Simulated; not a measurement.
**ClGaH2O: molecular dynamics**

The plan is to follow the molecule's vibrations and see whether its bonds hold. The start is relaxed first. Runs: 250 steps of 1 fs at constant energy, with velocities drawn for 700 K; 250 steps of 0.5 fs at constant energy, with velocities drawn for 300 K.

All numbers below are computed with an electronic-structure code (RKS B3LYP/def2-SVP).

### Step 1. Starting point

Bond lengths: Ga1–O2 1.790 Å, O2–H3 1.010 Å, Ga1–H4 1.570 Å, Ga1–Cl5 2.240 Å. Angles: Ga1–O2–H3 109.5°, O2–Ga1–H4 120.0°, O2–Ga1–Cl5 120.0°, H4–Ga1–Cl5 120.0°.

As a file:

```xyz
5

Ga    0.0000    0.0000    0.0000
O     0.0000    0.0000    1.7900
H    -0.9095   -0.2814    2.1271
H     1.3596    0.0000   -0.7850
Cl   -1.9398    0.0000   -1.1200
```

### Step 2. Preparing the start

Input file input.yaml:

```yaml
crystal:
  periodic: [false, false, false]
  atoms:
    - { symbol: Ga, position_ang: [0.0, 0.0, 0.0] }
    - { symbol: O, position_ang: [0.0, 0.0, 1.79] }
    - { symbol: H, position_ang: [-0.9095, -0.2814, 2.1271] }
    - { symbol: H, position_ang: [1.3596, 0.0, -0.785] }
    - { symbol: Cl, position_ang: [-1.9398, 0.0, -1.12] }
basis:
  gaussian: { orbitals: def2-SVP }
hamiltonian:
  xc: b3lyp
relax:
  f_tol: 0.02
  max_steps: 40
output:
  orbitals: {}
```

Launch:

```sh
> dft run input.yaml --threads 1 --pin off --max-ram 2048MiB --backend cpu --events-out ev --progress --plain --runs-dir out
```

Log, shortened:

```text
Warning: RAYON_NUM_THREADS=1 ignored (pool sized by the plan → 1); use --threads N
[...]
Functional definition: B3LYP
[...]
753 factors; integrals over basis functions are off by at most 2.9e-4 eV
[...]
mean field -66971.76613534 eV, -2461.1670103803 hartree, gradient 4.2e-5 eV, S^2 0.000000; 0 other end points of the search recorded, 0 dependent functions left out
[...]
reference -66971.76635368 eV, -2461.1670184042 hartree; 29, 29 occupied and 45, 45 virtual orbitals, 753 factors
relax step   1: F+E_penalty+E_count = -66971.76613534 eV  Δ(F+E_penalty+E_count) = +0.000e0 eV  max|allowed force component| = 1.912e0 eV/Å  Δτ_max = 0.0000 Å  (24 SCF iters, accepted)
[...]
relax step   5: F+E_penalty+E_count = -66971.88582608 eV  Δ(F+E_penalty+E_count) = -5.160e-4 eV  max|allowed force component| = 3.888e-2 eV/Å  Δτ_max = 0.0226 Å  (24 SCF iters, accepted)
[...]
relax step   6: F+E_penalty+E_count = -66971.88599387 eV  Δ(F+E_penalty+E_count) = -1.678e-4 eV  max|allowed force component| = 6.572e-3 eV/Å  Δτ_max = 0.0071 Å  (22 SCF iters, accepted)
753 factors; integrals over basis functions are off by at most 3.1e-4 eV
mean field -66971.88599387 eV, -2461.1714151001 hartree, gradient 1.2e-5 eV, S^2 0.000000; 1 other end points of the search recorded, 0 dependent functions left out
[...]
reference -66971.88620789 eV, -2461.1714229651 hartree; 29, 29 occupied and 45, 45 virtual orbitals, 753 factors
Total energy: -66971.88620789 eV, -2461.1714229651 hartree
Atom 0 at     0.014219    -0.024248    -0.031392 Å, force     0.002600     0.000789    -0.006572 eV/Å
Atom 1 at    -0.038832    -0.124543     1.745066 Å, force     0.002077    -0.000190     0.003175 eV/Å
Atom 2 at    -0.926824    -0.168210     2.124768 Å, force    -0.000426    -0.000200     0.002638 eV/Å
Atom 3 at     1.363956     0.052145    -0.784603 Å, force    -0.003126    -0.000415     0.003174 eV/Å
Atom 4 at    -1.902220    -0.016545    -1.041740 Å, force    -0.001125     0.000017    -0.002415 eV/Å
Dipole moment:     0.047942    -0.001995     0.056793 e Å
```

Run time: 17 s. Hardware: 1 thread of Arm Neoverse V1, shared host; peak memory 0.15 GiB.

The steps of the relaxation:

```csv
step,energy from step 1 (eV),largest force component (eV/Å)
1,0.0000,1.9123
2x,0.0361,3.0044
3,-0.1081,0.4185
4,-0.1192,0.1483
5,-0.1197,0.0389
6,-0.1199,0.0066
```

Step 1 is the start. 1 step was tried and not accepted (2; marked x where the table lists them).

After: Bond lengths: Ga1–O2 1.780 Å, O2–H3 0.967 Å, Ga1–H4 1.548 Å, Ga1–Cl5 2.166 Å. Angles: Ga1–O2–H3 115.0°, O2–Ga1–H4 121.0°, O2–Ga1–Cl5 116.1°, H4–Ga1–Cl5 123.0°.

### Step 3. Run 1

250 steps of 1 fs at constant energy, with velocities drawn for 700 K, from the relaxed start.

Input file input.yaml:

```yaml
crystal:
  periodic: [false, false, false]
  atoms:
    - { symbol: Ga, position_ang: [0.014219, -0.024248, -0.031392] }
    - { symbol: O, position_ang: [-0.038832, -0.124543, 1.745066] }
    - { symbol: H, position_ang: [-0.926824, -0.16821, 2.124768] }
    - { symbol: H, position_ang: [1.363956, 0.052145, -0.784603] }
    - { symbol: Cl, position_ang: [-1.90222, -0.016545, -1.04174] }
basis:
  gaussian: { orbitals: def2-SVP }
hamiltonian:
  xc: b3lyp
md:
  timestep: 1.0
  n_steps: 250
  ensemble: nve
  temperature: 700.0
  initial_velocities: maxwell_boltzmann
  seed: 611421
```

Launch:

```sh
> dft run input.yaml --threads 1 --pin off --max-ram 2048MiB --backend cpu --events-out ev --progress --plain --runs-dir out
```

Log, shortened:

```text
Warning: RAYON_NUM_THREADS=1 ignored (pool sized by the plan → 1); use --threads N
[...]
[... 1 set-up line as earlier in the session ...]
[...]
753 factors; integrals over basis functions are off by at most 3.2e-4 eV
[...]
mean field -66971.88599387 eV, -2461.1714151000 hartree, gradient 4.2e-5 eV, S^2 0.000000; 0 other end points of the search recorded, 0 dependent functions left out
[...]
reference -66971.88620789 eV, -2461.1714229651 hartree; 29, 29 occupied and 45, 45 virtual orbitals, 753 factors
md step     0: t =     0.00 fs  T =   700.0 K  F+E_penalty+E_count = -66971.88599387 eV  E_kin = 0.271446 eV  conserved = -66971.61454787 eV  (25 SCF iters)
[...]
md step    18: t =    18.00 fs  T =   190.9 K  F+E_penalty+E_count = -66971.68554743 eV  E_kin = 0.074030 eV  conserved = -66971.61151779 eV  (23 SCF iters)
[...]
md step    36: t =    36.00 fs  T =   372.0 K  F+E_penalty+E_count = -66971.74714270 eV  E_kin = 0.144265 eV  conserved = -66971.60287766 eV  (24 SCF iters)
[...]
md step    54: t =    54.00 fs  T =   222.1 K  F+E_penalty+E_count = -66971.69385656 eV  E_kin = 0.086125 eV  conserved = -66971.60773199 eV  (23 SCF iters)
[...]
md step    72: t =    72.00 fs  T =   421.4 K  F+E_penalty+E_count = -66971.77754057 eV  E_kin = 0.163405 eV  conserved = -66971.61413546 eV  (23 SCF iters)
md step    73: t =    73.00 fs  T =   432.6 K  F+E_penalty+E_count = -66971.77979434 eV  E_kin = 0.167772 eV  conserved = -66971.61202271 eV  (23 SCF iters)
md step    74: t =    74.00 fs  T =   333.9 K  F+E_penalty+E_count = -66971.73612684 eV  E_kin = 0.129461 eV  conserved = -66971.60666632 eV  (23 SCF iters)
```

### Step 4. The output, continued: dynamics from the start

Output, continued, shortened:

```text
md step    75: t =    75.00 fs  T =   305.2 K  F+E_penalty+E_count = -66971.72363293 eV  E_kin = 0.118351 eV  conserved = -66971.60528209 eV  (24 SCF iters)
[...]
md step    99: t =    99.00 fs  T =   213.6 K  F+E_penalty+E_count = -66971.69205288 eV  E_kin = 0.082838 eV  conserved = -66971.60921450 eV  (24 SCF iters)
[...]
md step   123: t =   123.00 fs  T =   465.8 K  F+E_penalty+E_count = -66971.79382132 eV  E_kin = 0.180643 eV  conserved = -66971.61317868 eV  (24 SCF iters)
[...]
md step   147: t =   147.00 fs  T =   221.6 K  F+E_penalty+E_count = -66971.69109039 eV  E_kin = 0.085951 eV  conserved = -66971.60513957 eV  (24 SCF iters)
[...]
md step   169: t =   169.00 fs  T =   406.1 K  F+E_penalty+E_count = -66971.76312248 eV  E_kin = 0.157469 eV  conserved = -66971.60565300 eV  (25 SCF iters)
md step   170: t =   170.00 fs  T =   481.9 K  F+E_penalty+E_count = -66971.79635269 eV  E_kin = 0.186874 eV  conserved = -66971.60947862 eV  (24 SCF iters)
```

### Step 5. The log goes on: dynamics from the start

Output, continued, shortened:

```text
md step   171: t =   171.00 fs  T =   527.9 K  F+E_penalty+E_count = -66971.81902490 eV  E_kin = 0.204698 eV  conserved = -66971.61432691 eV  (24 SCF iters)
[...]
md step   191: t =   191.00 fs  T =   338.6 K  F+E_penalty+E_count = -66971.73995179 eV  E_kin = 0.131297 eV  conserved = -66971.60865481 eV  (26 SCF iters)
[...]
md step   211: t =   211.00 fs  T =   301.1 K  F+E_penalty+E_count = -66971.72297261 eV  E_kin = 0.116776 eV  conserved = -66971.60619662 eV  (23 SCF iters)
[...]
md step   231: t =   231.00 fs  T =   361.6 K  F+E_penalty+E_count = -66971.75396273 eV  E_kin = 0.140214 eV  conserved = -66971.61374846 eV  (24 SCF iters)
[...]
md step   249: t =   249.00 fs  T =   497.1 K  F+E_penalty+E_count = -66971.80352923 eV  E_kin = 0.192772 eV  conserved = -66971.61075680 eV  (23 SCF iters)
[...]
md step   250: t =   250.00 fs  T =   414.2 K  F+E_penalty+E_count = -66971.76413526 eV  E_kin = 0.160611 eV  conserved = -66971.60352429 eV  (25 SCF iters)
Total energy: -66971.76434825 eV, -2461.1669447058 hartree
Atom 0 at     0.006142    -0.018160    -0.039766 Å, force     0.049638    -0.349383     1.035617 eV/Å
Atom 1 at    -0.040756    -0.146546     1.769890 Å, force     2.851098    -0.268355    -2.023154 eV/Å
Atom 2 at    -0.871784     0.006119     2.125649 Å, force    -2.804929     0.437771     1.234876 eV/Å
Atom 3 at     1.291255    -0.114301    -0.857185 Å, force     0.368761     0.076439    -0.073096 eV/Å
Atom 4 at    -1.884964    -0.018812    -1.034434 Å, force    -0.464568     0.103527    -0.174243 eV/Å
Dipole moment:     0.053083     0.105835     0.023014 e Å
```

Run time: 9.4 min. Hardware: 1 thread of Arm Neoverse V1, shared host; peak memory 0.15 GiB.

### Step 6. The trajectory

One step in 10; energies are changes from step 0:

```csv
time (fs),T (K),potential energy change (meV/atom),total energy change (meV/atom)
0.0,700,0.0,0.00
10.0,241,37.3,1.75
20.0,157,43.3,1.25
30.0,486,16.9,0.34
40.0,415,23.8,1.74
50.0,331,29.9,1.27
60.0,251,35.0,0.19
70.0,233,38.2,1.90
80.0,492,16.9,0.70
90.0,504,15.7,0.54
100.0,96,48.7,1.88
110.0,349,28.6,1.33
120.0,545,12.1,0.02
130.0,257,36.5,2.15
140.0,308,30.9,0.54
150.0,298,31.9,0.71
160.0,344,29.4,1.86
170.0,482,17.9,1.01
180.0,284,32.4,0.15
190.0,248,37.3,2.27
200.0,538,13.0,0.43
210.0,419,22.6,0.76
220.0,111,47.5,1.86
230.0,294,32.5,0.97
240.0,472,18.0,0.28
250.0,414,24.4,2.20
```

time (fs), T (K) and a bar:
```
      0.0        700 ##############################
     11.0        181 
     22.0        266 #####
     33.0        465 ################
     43.0        518 ###################
     54.0        222 ##
     65.0        247 ####
     76.0        399 #############
     87.0        439 ###############
     98.0        314 ########
    109.0        246 ####
    120.0        545 #####################
    130.0        257 ####
    141.0        333 #########
    152.0        201 #
    163.0        567 ######################
    174.0        328 ########
    185.0        193 #
    196.0        534 ####################
    207.0        328 #########
    217.0        256 ####
    228.0        196 #
    239.0        463 ################
    250.0        414 #############
```

Maxima of the velocity power spectrum (cm⁻¹, relative height; resolution about 270 cm⁻¹): 400 (100), 670 (27), 2070 (13), 3900 (53).

### Step 7. Snapshots as a file

Extended XYZ, with forces in eV/Å:

```xyz
5
time_fs=31.0 T=414 dE=0.1178
Ga    0.001   -0.032   -0.035    0.873    0.321   -0.497
O    -0.047   -0.097    1.711   -1.430   -0.765    2.018
H    -0.871   -0.384    2.220    1.553    0.651   -1.192
H     1.398    0.194   -0.724   -0.357   -0.123    0.098
Cl   -1.874   -0.011   -1.025   -0.639   -0.084   -0.428
5
time_fs=62.0 T=108 dE=0.2411
Ga    0.053   -0.016   -0.018   -0.808   -0.424   -0.328
O    -0.040   -0.151    1.793    2.823   -0.254   -1.959
H    -0.899    0.014    2.074   -2.803    0.445    1.070
H     1.355   -0.116   -0.930   -0.450    0.134    0.494
Cl   -1.979   -0.022   -1.085    1.238    0.099    0.723
5
time_fs=94.0 T=382 dE=0.1243
Ga   -0.019   -0.028   -0.046    2.307    0.192    0.769
O    -0.022   -0.119    1.740   -0.380   -0.005   -0.014
H    -0.919   -0.124    2.112    0.175   -0.044    0.062
H     1.459    0.129   -0.633   -0.679   -0.123    0.012
Cl   -1.848   -0.016   -1.014   -1.423   -0.020   -0.828
5
time_fs=125.0 T=322 dE=0.1541
Ga    0.031   -0.029   -0.013   -0.304    0.106   -1.893
O    -0.036   -0.095    1.725   -1.535   -0.864    1.858
H    -0.894   -0.435    2.140    1.667    0.811   -0.911
H     1.306    0.056   -0.963   -0.393   -0.004    0.568
Cl   -1.935   -0.012   -1.064    0.565   -0.050    0.378
5
time_fs=156.0 T=265 dE=0.1799
Ga    0.037   -0.022   -0.031   -0.495   -0.040    0.565
O    -0.045   -0.142    1.785    2.828   -0.509   -2.313
H    -0.834    0.069    2.200   -2.747    0.588    1.286
H     1.479    0.055   -0.679   -0.536   -0.068    0.065
Cl   -1.950   -0.019   -1.065    0.950    0.030    0.398
5
time_fs=188.0 T=379 dE=0.1254
Ga   -0.017   -0.022   -0.044    2.084   -0.211    0.464
O    -0.038   -0.122    1.738   -0.423    0.007    0.031
H    -0.956   -0.181    2.063    0.394    0.048    0.015
H     1.304   -0.070   -0.904   -0.238    0.100    0.356
Cl   -1.839   -0.018   -1.009   -1.817    0.057   -0.867
5
time_fs=219.0 T=196 dE=0.2018
Ga    0.053   -0.036   -0.011   -1.209    0.421   -1.279
O    -0.034   -0.092    1.736   -1.758   -0.753    1.555
H    -0.922   -0.354    2.139    1.678    0.580   -0.789
H     1.425    0.245   -0.677   -0.091   -0.125   -0.139
Cl   -1.984   -0.008   -1.082    1.381   -0.122    0.652
5
time_fs=250.0 T=414 dE=0.1219
Ga    0.006   -0.018   -0.040    0.050   -0.349    1.036
O    -0.041   -0.146    1.770    2.851   -0.268   -2.023
H    -0.872    0.006    2.126   -2.805    0.438    1.235
H     1.291   -0.114   -0.857    0.369    0.076   -0.073
Cl   -1.885   -0.019   -1.034   -0.465    0.103   -0.174
```

On run 1: The temperature starts at 700 K and averages 344 K in the second half, where it ranges from 95 to 586 K. About half is expected from a start at a minimum: kinetic energy passes into potential energy until both shares match. The total energy strays from its start by at most 2.33 meV/atom, 8.6 % of the mean kinetic energy, which is poor: the step of 1 fs is too long for the fastest motion. No bond forms or breaks.

(Part 1 of 2 ends here.)
